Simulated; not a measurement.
# RuS2: the cost of one run

Method: DFT PBE+D3(BJ), scalar-relativistic, plane waves, PAW.

3 further runs of the same task are left out: 1 that didn't finish, 2 set aside as unsound or not needed.

**1. The starting structure**

The structure is hexagonal, space group P-6m2 (No. 187). Conventional cell: a = 3.242 Å, b = 3.242 Å, c = 32.000 Å, α = 90.00°, β = 90.00°, γ = 120.00°. Ru (site symmetry -6m2) is surrounded by 6 S at 2.41 Å. S (site symmetry 3m) is surrounded by 3 Ru at 2.41 Å.

Coordinates:

```
Ru S
1.0
     3.24233    0.00000    0.00000
    -1.62116    2.80794    0.00000
     0.00000    0.00000   32.00000
Ru S
1 2
Direct
  0.00000 0.00000 0.50000
  0.33333 0.66667 0.54756
  0.33333 0.66667 0.45244
```

**6. The grid**

Atoms count from 1 in the order of the input.

The upper layer of a bilayer is slid over the lower one; relaxed at each slide: the heights of all atoms; the origin of the map has S6 above S2.

First coordinate, slide of the upper layer along the first cell vector, from S6 above S2: 6 values from 0.000 to 0.833, periodic. Second coordinate, slide of the upper layer along the second cell vector, from S6 above S2: 6 values from 0.000 to 0.833, periodic.

Relaxed at each point: the heights of all atoms. Points are written as (first, second).

The two vectors of the plane (Å): (3.303, 0.000, 0.000); (-1.652, 2.861, 0.000).

(The set-up runs are not shown.)

**7. Grid point (0/6, 0/6) of the map's two axes**

input.yaml reads:

```yaml
crystal:
  lattice:
    - [3.3031821959, 0.0, 0.0]
    - [-1.651591098, 2.860639695, 0.0]
    - [0.0, 0.0, 23.1171320823]
  atoms:
    - { symbol: Ru, position: [0.0, 0.0, 0.2554072451] }
    - { symbol: S, position: [0.3333333333, 0.6666666667, 0.3161536654] }
    - { symbol: S, position: [0.3333333333, 0.6666666667, 0.1946608249] }
    - { symbol: Ru, position: [0.6666666667, 1.3333333333, 0.5300765258] }
    - { symbol: S, position: [0.3333333333, 0.6666666667, 0.5908229461] }
    - { symbol: S, position: [0.3333333333, 0.6666666667, 0.4693301056] }
basis:
  ecutwfc: 420
kpoints:
  mp_grid: { grid: [12, 12, 1] }
hamiltonian:
  xc: pbe
  dispersion: d3bj
scf:
  occupations: { method: gaussian, width: 0.1 }
output:
  forces: true
  eigenvalues: true
relax:
  adjacent_minimum: "off"
  f_tol: 0.003
  max_steps: 20
  constraints: [{ site: 2 }, { sites: [0, 1, 3, 4, 5], fix: xy }]
efield:
  axis: 3
  dipole_correction: true
  ramp_width: 0.04
```

Run with:

```console
dft run input.yaml --threads 1 --pin off --max-ram 3072MiB --backend cpu --events-out ev --progress --plain --runs-dir out
```

Q: Estimate wall time and peak memory on 1 thread of Intel Xeon 6975P-C (Granite Rapids), shared host.

About 44 s, with a peak of 0.48 GiB.
